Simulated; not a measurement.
**ThSb: a line through an energy map**

How does the energy of ThSb (Fm-3m, No. 225; 2 atoms in the cell) vary with amplitude of mode 4 (162 cm⁻¹), at equal normal strain along x, y and z = 0.00 %?

Program: an electronic-structure code. Level of theory: DFT PBEsol, scalar-relativistic, plane waves, PAW. These are calculated values, not measurements.

1 further run of the same task is left out (it didn't finish).

## (1) The starting structure

The structure is cubic, space group Fm-3m (No. 225). The conventional cell has a = 6.294 Å, b = 6.294 Å, c = 6.294 Å, α = 90.00°, β = 90.00°, γ = 90.00°. Th (site symmetry m-3m) has 6 Sb at 3.15 Å as nearest neighbours. Around Sb (site symmetry m-3m) lie 6 Th at 3.15 Å.

Structure file:

```xyz
2
Lattice="0.0000 3.1471 3.1471 3.1471 0.0000 3.1471 3.1471 3.1471 0.0000" Properties=species:S:1:pos:R:3 pbc="T T T"
Th    3.1471    3.1471    3.1471
Sb    0.0000    0.0000    0.0000
```

This cell was relaxed beforehand with the same method: volume 31.17 Å³/atom, gap on the mesh none (metal).

## (2) Plan of the line

The energy is mapped over a normal mode and a strain (zone-centre modes of the cell shown) (x along [1 0 0], y along [0 1 0], z along [0 0 1] of the conventional cell).

- amplitude of mode 4 (162 cm⁻¹), largest displacement in the unstrained cell: 11 values from −0.129 to 0.129 Å
- equal normal strain along x, y and z: 7 values from −2.50 to 2.50 %

Nothing else is relaxed (the pattern is fixed in fractional coordinates). Energies count from the relaxed high-symmetry cell. Points are written as (first, second).

The modes come from a phonon run on the reference cell, made beforehand.

Displacement patterns for an amplitude of 1 (Å):

```tsv
atom	x1	y1	z1
Th1	-0.525	0.000	0.000
Sb2	1.000	0.000	0.000
```

## (3) The run at (−0.129 Å, 0.00 %)

The input, input.yaml:

```yaml
crystal:
  lattice:
    - [0.0, 3.1471025836, 3.1471025836]
    - [3.1471025836, 0.0, 3.1471025836]
    - [3.1471025836, 3.1471025836, 0.0]
  atoms:
    - { symbol: Th, position: [0.4892453841, 0.5107546159, 0.5107546159] }
    - { symbol: Sb, position: [0.0204950421, -0.0204950421, -0.0204950421] }
basis:
  ecutwfc: 420
kpoints:
  mp_grid: { grid: [12, 12, 12] }
hamiltonian:
  xc: pbesol
scf:
  occupations: { method: gaussian, width: 0.15 }
output:
  forces: true
  stress: true
  eigenvalues: true
```

Command:

```sh
$ dft run input.yaml --threads 2 --pin off --max-ram 5120MiB --backend cpu --events-out ev --progress --plain --runs-dir out
```

Log (excerpt; [...] marks lines left out):

```text
Warning: RAYON_NUM_THREADS=2 ignored (pool sized by the plan → 2); use --threads N
[...]
Pseudopotentials: kind: paw
Pseudopotential: Th, paw, valence charge 12, recommended cutoff 420 eV (normal), Th.paw
Pseudopotential: Sb, paw, valence charge 15, recommended cutoff 420 eV (normal), Sb.paw
Functional definition: PBEsol
[...]
Crystal: 2 atoms, lattice volume = 62.339 Å³
Basis set: ecut = 420 eV, 1243 PW (Γ), exchange–correlation on 60×60×60 points (8 copies of the dense FFT grid, shifted against one another)
Bands: 18, of which v1, the nominal top of the filled ones, is band 14 counted from 1 (13 counted from 0)
Symmetry: 8 space group operations
Space group: I4mm (ITA 107), of the structure as read, at distance tolerance 4.0e-5 Å
k-points: 163 of 1728 (time reversal used)
[...]
SCF iter   1: F=—  HF=-19465.870130 eV  |F-HF|=—  |Δ(HF+E_count)|=         —  Δρ=2.34e-3  dr2=1.69e-3  ethr=1.77e-3  ⟨swp⟩=4.7  Hψ=12746  notcnv=0
[...]
SCF iter   7: F=-19465.868227 eV  HF=-19465.868227 eV  |F-HF|=1.18e-8  |Δ(HF+E_count)|=   7.15e-8  Δρ=5.84e-6  dr2=1.23e-8  ethr=3.70e-10  ⟨swp⟩=6.1  Hψ=13314  notcnv=0
[...]
SCF converged after 7 iterations
Free energy (F): -19465.868227 eV
[...]
E sigma→0 (E₀):  -19465.860503 eV
Entropy (-TS):   -0.015447 eV (-7.723 meV/atom)
Fermi energy:    12.999596 eV
[...]
--- Forces (eV/Å), atoms counted from 1 ---
  atom   1  Th    -1.60717952     0.00000000     0.00000000
  atom   2  Sb     1.60718276     0.00000000     0.00000000
[...]
--- Stress (GPa, compression-positive) ---
        3.705857       0.000000       0.000000
        0.000000      -0.204835       0.000000
        0.000000       0.000000      -0.204835
  P = ⅓ Tr σ = 1.0987 GPa (10.987 kbar)
--- Band table (eV; the first three rows and the last of 163) ---
  k-point 0: bands = ["-27.1270", "-15.5546", "-15.5419", "-15.4995", "-15.4995", "-15.4946", "-4.9423", "-4.9058", "-4.9058", "2.5168", "11.6789", "11.6789", "11.7258", "13.0083", "13.1327", "13.1327", "13.9489", "13.9660"]
[...]
```

It took 8.9 s on 2 threads of Arm Neoverse V1, shared host; peak memory 0.49 GiB.

Energy on the map's scale: 154 meV.

## (4) Grid point (−0.103 Å, 0.00 %)

input.yaml: that of step 3 with these lines changed.

```diff
@@ -6,4 +6,4 @@
   atoms:
-    - { symbol: Th, position: [0.4892453841, 0.5107546159, 0.5107546159] }
-    - { symbol: Sb, position: [0.0204950421, -0.0204950421, -0.0204950421] }
+    - { symbol: Th, position: [0.4913963073, 0.5086036927, 0.5086036927] }
+    - { symbol: Sb, position: [0.0163960337, -0.0163960337, -0.0163960337] }
 basis:
@@ -20 +20,5 @@
   eigenvalues: true
+  write_density: true
+  write_potential: true
+  elf: true
+  volumetric_format: npy
```

Command:

```sh
$ dft run input.yaml --threads 2 --pin off --max-ram 5120MiB --backend cpu --events-out ev --progress --plain --runs-dir out
```

Log (excerpt; [...] marks lines left out):

```text
Warning: RAYON_NUM_THREADS=2 ignored (pool sized by the plan → 2); use --threads N
[...]
Pseudopotentials: kind: paw
Pseudopotential: Th, paw, valence charge 12, recommended cutoff 420 eV (normal), Th.paw
Pseudopotential: Sb, paw, valence charge 15, recommended cutoff 420 eV (normal), Sb.paw
Functional definition: PBEsol
[...]
Crystal: 2 atoms, lattice volume = 62.339 Å³
Basis set: ecut = 420 eV, 1243 PW (Γ), exchange–correlation on 60×60×60 points (8 copies of the dense FFT grid, shifted against one another)
Bands: 18, of which v1, the nominal top of the filled ones, is band 14 counted from 1 (13 counted from 0)
Symmetry: 8 space group operations
Space group: I4mm (ITA 107), of the structure as read, at distance tolerance 4.0e-5 Å
k-points: 163 of 1728 (time reversal used)
[...]
SCF iter   1: F=—  HF=-19465.926529 eV  |F-HF|=—  |Δ(HF+E_count)|=         —  Δρ=2.21e-3  dr2=1.54e-3  ethr=1.77e-3  ⟨swp⟩=4.7  Hψ=12707  notcnv=0
[...]
SCF iter   7: F=-19465.924549 eV  HF=-19465.924549 eV  |F-HF|=7.18e-9  |Δ(HF+E_count)|=   4.82e-8  Δρ=4.61e-6  dr2=7.61e-9  ethr=3.70e-10  ⟨swp⟩=10.3  Hψ=21409  notcnv=0
[...]
SCF converged after 7 iterations
Free energy (F): -19465.924549 eV
[...]
E sigma→0 (E₀):  -19465.916962 eV
Entropy (-TS):   -0.015174 eV (-7.587 meV/atom)
Fermi energy:    13.001178 eV
[...]
--- Forces (eV/Å), atoms counted from 1 ---
  atom   1  Th    -1.25959781     0.00000000     0.00000000
  atom   2  Sb     1.25960011     0.00000000     0.00000000
[...]
--- Stress (GPa, compression-positive) ---
        2.365557       0.000000       0.000000
        0.000000      -0.128072       0.000000
        0.000000       0.000000      -0.128072
  P = ⅓ Tr σ = 0.7031 GPa (7.031 kbar)
--- Band table (eV; the first three rows and the last of 163) ---
  k-point 0: bands = ["-27.1295", "-15.5448", "-15.5369", "-15.4922", "-15.4922", "-15.4892", "-4.9322", "-4.9090", "-4.9090", "2.5161", "11.7369", "11.7369", "11.7680", "13.0053", "13.0892", "13.0892", "13.9495", "13.9632"]
[...]
```

Wall time 13 s (2 threads of Arm Neoverse V1, shared host); peak memory 0.5 GiB.

The maps below are laid out on this run's own conventional cell (a, b, c = 4.451, 4.451, 6.294 Å).

Density in a lattice plane of the grid's cell (edges 4.45 and 6.29 Å, at 0.000 of the third edge), which holds Th and Sb.

Ten even steps from '0' (0.05 e/Å³) to '9' (21.72 e/Å³):
```
7510000000000014
2100000000000001
0000000000000000
0000000000000000
0000000000000000
0000000000000000
0000000000000000
0000000000000000
0000000000000000
0000000000000000
0000000000000000
0000000000000000
0000000000000000
0000000000000000
0000000000000000
0000000000000000
0000000000000000
0000000000000000
4200000000000002
9610000000000016
```
Columns run along the first of these edges and rows up along the second, over one cell in 16 and 20 even steps from the bottom left corner. Atoms in the plane (fractional): Th at (0.00, 0.51), Sb at (0.00, 0.98).

ELF in the same plane.

Values, 12 rows by 8 columns:
```
0.03 0.22 0.52 0.46 0.19 0.46 0.52 0.22
0.40 0.47 0.61 0.35 0.18 0.35 0.61 0.47
0.38 0.34 0.27 0.19 0.17 0.19 0.26 0.34
0.68 0.53 0.14 0.12 0.19 0.12 0.14 0.53
0.35 0.82 0.47 0.11 0.21 0.11 0.47 0.82
0.04 0.59 0.61 0.11 0.21 0.11 0.61 0.59
0.57 0.84 0.38 0.10 0.19 0.10 0.38 0.83
0.61 0.44 0.11 0.12 0.18 0.12 0.11 0.44
0.27 0.24 0.21 0.18 0.17 0.18 0.21 0.24
0.49 0.55 0.57 0.32 0.19 0.32 0.57 0.55
0.16 0.32 0.58 0.45 0.21 0.44 0.58 0.32
0.00 0.10 0.47 0.49 0.20 0.49 0.47 0.10
```
Columns run along the first of these edges and rows up along the second, over one cell in 8 and 12 even steps from the bottom left corner. Atoms in the plane (fractional): Th at (0.00, 0.51), Sb at (0.00, 0.98).

Both are smooth fields of the valence electrons: close to the nuclei they are not physical.

Outside the cores ELF peaks at 0.63 beside Sb, off the lines to its neighbours, 1.4 Å from Sb.

Energy on the map's scale: 97 meV.

## (5) Point (−0.077 Å, 0.00 %)

The input, input.yaml:

```yaml
crystal:
  lattice:
    - [0.0, 3.1471025836, 3.1471025836]
    - [3.1471025836, 0.0, 3.1471025836]
    - [3.1471025836, 3.1471025836, 0.0]
  atoms:
    - { symbol: Th, position: [0.4935472305, 0.5064527695, 0.5064527695] }
    - { symbol: Sb, position: [0.0122970253, -0.0122970253, -0.0122970253] }
basis:
  ecutwfc: 420
kpoints:
  mp_grid: { grid: [12, 12, 12] }
hamiltonian:
  xc: pbesol
scf:
  occupations: { method: gaussian, width: 0.15 }
output:
  forces: true
  stress: true
  eigenvalues: true
```

Command:

```sh
$ dft run input.yaml --threads 2 --pin off --max-ram 5120MiB --backend cpu --events-out ev --progress --plain --runs-dir out
```

Log (excerpt; [...] marks lines left out):

```text
Warning: RAYON_NUM_THREADS=2 ignored (pool sized by the plan → 2); use --threads N
[...]
Pseudopotentials: kind: paw
Pseudopotential: Th, paw, valence charge 12, recommended cutoff 420 eV (normal), Th.paw
Pseudopotential: Sb, paw, valence charge 15, recommended cutoff 420 eV (normal), Sb.paw
Functional definition: PBEsol
[...]
Crystal: 2 atoms, lattice volume = 62.339 Å³
Basis set: ecut = 420 eV, 1243 PW (Γ), exchange–correlation on 60×60×60 points (8 copies of the dense FFT grid, shifted against one another)
Bands: 18, of which v1, the nominal top of the filled ones, is band 14 counted from 1 (13 counted from 0)
Symmetry: 8 space group operations
Space group: I4mm (ITA 107), of the structure as read, at distance tolerance 4.0e-5 Å
k-points: 163 of 1728 (time reversal used)
[...]
SCF iter   1: F=—  HF=-19465.969568 eV  |F-HF|=—  |Δ(HF+E_count)|=         —  Δρ=2.11e-3  dr2=1.43e-3  ethr=1.77e-3  ⟨swp⟩=4.7  Hψ=12705  notcnv=0
[...]
SCF iter   6: F=-19465.967559 eV  HF=-19465.967559 eV  |F-HF|=7.38e-8  |Δ(HF+E_count)|=   1.12e-7  Δρ=1.46e-5  dr2=9.74e-8  ethr=3.70e-10  ⟨swp⟩=4.8  Hψ=14891  notcnv=0
[...]
SCF converged after 6 iterations
Free energy (F): -19465.967559 eV
[...]
E sigma→0 (E₀):  -19465.960064 eV
Entropy (-TS):   -0.014990 eV (-7.495 meV/atom)
Fermi energy:    13.002645 eV
[...]
--- Forces (eV/Å), atoms counted from 1 ---
  atom   1  Th    -0.92961849     0.00000000     0.00000000
  atom   2  Sb     0.92961295     0.00000000     0.00000000
[...]
--- Stress (GPa, compression-positive) ---
        1.332001       0.000000       0.000000
        0.000000      -0.067057      -0.000000
        0.000000      -0.000000      -0.067057
  P = ⅓ Tr σ = 0.3993 GPa (3.993 kbar)
--- Band table (eV; the first three rows and the last of 163) ---
  k-point 0: bands = ["-27.1314", "-15.5370", "-15.5326", "-15.4863", "-15.4863", "-15.4846", "-4.9244", "-4.9115", "-4.9115", "2.5157", "11.7851", "11.7851", "11.8033", "13.0031", "13.0523", "13.0523", "13.9500", "13.9610"]
[...]
```

It took 9.7 s on 2 threads of Arm Neoverse V1, shared host; peak memory 0.49 GiB.

On the map this point reads 54 meV.

## (6) Point (−0.052 Å, 0.00 %)

input.yaml: that of step 5 with these lines changed.

```diff
@@ -6,4 +6,4 @@
   atoms:
-    - { symbol: Th, position: [0.4935472305, 0.5064527695, 0.5064527695] }
-    - { symbol: Sb, position: [0.0122970253, -0.0122970253, -0.0122970253] }
+    - { symbol: Th, position: [0.4956981537, 0.5043018463, 0.5043018463] }
+    - { symbol: Sb, position: [0.0081980168, -0.0081980168, -0.0081980168] }
 basis:
```

Command:

```sh
$ dft run input.yaml --threads 2 --pin off --max-ram 5120MiB --backend cpu --events-out ev --progress --plain --runs-dir out
```

Log (excerpt; [...] marks lines left out):

```text
Warning: RAYON_NUM_THREADS=2 ignored (pool sized by the plan → 2); use --threads N
[...]
Pseudopotentials: kind: paw
Pseudopotential: Th, paw, valence charge 12, recommended cutoff 420 eV (normal), Th.paw
Pseudopotential: Sb, paw, valence charge 15, recommended cutoff 420 eV (normal), Sb.paw
Functional definition: PBEsol
[...]
Crystal: 2 atoms, lattice volume = 62.339 Å³
Basis set: ecut = 420 eV, 1243 PW (Γ), exchange–correlation on 60×60×60 points (8 copies of the dense FFT grid, shifted against one another)
Bands: 18, of which v1, the nominal top of the filled ones, is band 14 counted from 1 (13 counted from 0)
Symmetry: 8 space group operations
Space group: I4mm (ITA 107), of the structure as read, at distance tolerance 4.0e-5 Å
k-points: 163 of 1728 (time reversal used)
[...]
SCF iter   1: F=—  HF=-19465.999897 eV  |F-HF|=—  |Δ(HF+E_count)|=         —  Δρ=2.04e-3  dr2=1.36e-3  ethr=1.77e-3  ⟨swp⟩=4.7  Hψ=12688  notcnv=0
[...]
SCF iter   6: F=-19465.997859 eV  HF=-19465.997859 eV  |F-HF|=5.33e-8  |Δ(HF+E_count)|=   8.79e-8  Δρ=1.25e-5  dr2=7.25e-8  ethr=3.70e-10  ⟨swp⟩=4.9  Hψ=14886  notcnv=0
[...]
SCF converged after 6 iterations
Free energy (F): -19465.997859 eV
[...]
E sigma→0 (E₀):  -19465.990414 eV
Entropy (-TS):   -0.014890 eV (-7.445 meV/atom)
Fermi energy:    13.003751 eV
[...]
--- Forces (eV/Å), atoms counted from 1 ---
  atom   1  Th    -0.61263192     0.00000000    -0.00000000
  atom   2  Sb     0.61263048     0.00000000     0.00000000
[...]
--- Stress (GPa, compression-positive) ---
        0.598010       0.000000       0.000000
        0.000000      -0.022666       0.000000
        0.000000       0.000000      -0.022666
  P = ⅓ Tr σ = 0.1842 GPa (1.842 kbar)
--- Band table (eV; the first three rows and the last of 163) ---
  k-point 0: bands = ["-27.1328", "-15.5319", "-15.5300", "-15.4825", "-15.4825", "-15.4817", "-4.9190", "-4.9132", "-4.9132", "2.5155", "11.8215", "11.8215", "11.8298", "13.0014", "13.0241", "13.0241", "13.9503", "13.9595"]
[...]
```

Wall time 8.6 s (2 threads of Arm Neoverse V1, shared host); peak memory 0.49 GiB.

That is 24 meV from the zero.

## (7) The run at (−0.026 Å, 0.00 %)

input.yaml: that of step 6 with these lines changed.

```diff
@@ -6,4 +6,4 @@
   atoms:
-    - { symbol: Th, position: [0.4956981537, 0.5043018463, 0.5043018463] }
-    - { symbol: Sb, position: [0.0081980168, -0.0081980168, -0.0081980168] }
+    - { symbol: Th, position: [0.4978490768, 0.5021509232, 0.5021509232] }
+    - { symbol: Sb, position: [0.0040990084, -0.0040990084, -0.0040990084] }
 basis:
```

Command:

```sh
$ dft run input.yaml --threads 2 --pin off --max-ram 5120MiB --backend cpu --events-out ev --progress --plain --runs-dir out
```

Log (excerpt; [...] marks lines left out):

```text
Warning: RAYON_NUM_THREADS=2 ignored (pool sized by the plan → 2); use --threads N
[...]
Pseudopotentials: kind: paw
Pseudopotential: Th, paw, valence charge 12, recommended cutoff 420 eV (normal), Th.paw
Pseudopotential: Sb, paw, valence charge 15, recommended cutoff 420 eV (normal), Sb.paw
Functional definition: PBEsol
[...]
Crystal: 2 atoms, lattice volume = 62.339 Å³
Basis set: ecut = 420 eV, 1243 PW (Γ), exchange–correlation on 60×60×60 points (8 copies of the dense FFT grid, shifted against one another)
Bands: 18, of which v1, the nominal top of the filled ones, is band 14 counted from 1 (13 counted from 0)
Symmetry: 8 space group operations
Space group: I4mm (ITA 107), of the structure as read, at distance tolerance 4.0e-5 Å
k-points: 163 of 1728 (time reversal used)
[...]
SCF iter   1: F=—  HF=-19466.017888 eV  |F-HF|=—  |Δ(HF+E_count)|=         —  Δρ=1.99e-3  dr2=1.32e-3  ethr=1.77e-3  ⟨swp⟩=4.8  Hψ=12700  notcnv=0
[...]
SCF iter   6: F=-19466.015872 eV  HF=-19466.015872 eV  |F-HF|=4.99e-8  |Δ(HF+E_count)|=   8.47e-8  Δρ=1.20e-5  dr2=6.83e-8  ethr=3.70e-10  ⟨swp⟩=4.8  Hψ=14827  notcnv=0
[...]
SCF converged after 6 iterations
Free energy (F): -19466.015872 eV
[...]
E sigma→0 (E₀):  -19466.008448 eV
Entropy (-TS):   -0.014847 eV (-7.423 meV/atom)
Fermi energy:    13.004424 eV
[...]
--- Forces (eV/Å), atoms counted from 1 ---
  atom   1  Th    -0.30419855     0.00000000    -0.00000000
  atom   2  Sb     0.30419821     0.00000000     0.00000000
[...]
--- Stress (GPa, compression-positive) ---
        0.159325       0.000000       0.000000
        0.000000       0.004330       0.000000
        0.000000       0.000000       0.004330
  P = ⅓ Tr σ = 0.0560 GPa (0.560 kbar)
--- Band table (eV; the first three rows and the last of 163) ---
  k-point 0: bands = ["-27.1336", "-15.5289", "-15.5284", "-15.4802", "-15.4802", "-15.4800", "-4.9157", "-4.9143", "-4.9143", "2.5153", "11.8442", "11.8442", "11.8463", "13.0004", "13.0062", "13.0062", "13.9505", "13.9586"]
[...]
```

It took 8.5 s on 2 threads of Arm Neoverse V1, shared host; peak memory 0.49 GiB.

Energy on the map's scale: 6 meV.

## (8) The line in numbers

```
amplitude of mode 4 (162 cm⁻¹), largest displacement in the unstrained cell (Å)  step  energy (meV)  slope (meV per Å)  pressure (GPa)  largest force on an atom (eV/Å)
                                                                         −0.129     3           154              −2451            1.10                             1.61
                                                                         −0.103     4            97              −1921            0.70                             1.26
                                                                         −0.077     5            54              −1417            0.40                             0.93
                                                                         −0.052     6            24               −934            0.18                             0.61
                                                                         −0.026     7             6               −464            0.06                             0.30
                                                                          0.000     –             0                  0            0.01                             0.00
                                                                          0.026     –             6                464            0.06                             0.30
                                                                          0.052     –            24                934            0.18                             0.61
                                                                          0.077     –            54               1417            0.40                             0.93
                                                                          0.103     –            97               1921            0.70                             1.26
                                                                          0.129     –           154               2451            1.10                             1.61
```

Energies count from the relaxed high-symmetry cell. Rows without a step come from runs not printed here or follow by symmetry. Slopes come from the forces (and the stress, where the cell changes), not from differences of energies.

In words: The lowest point of the line is at 0.000 Å, 0 meV from the zero. The highest point computed, at −0.129 Å, lies 154 meV above the lowest. This is one cut through a surface in two coordinates; it holds the lowest point sampled, which need not be a minimum. Spin-orbit coupling is left out for Sb, Th.
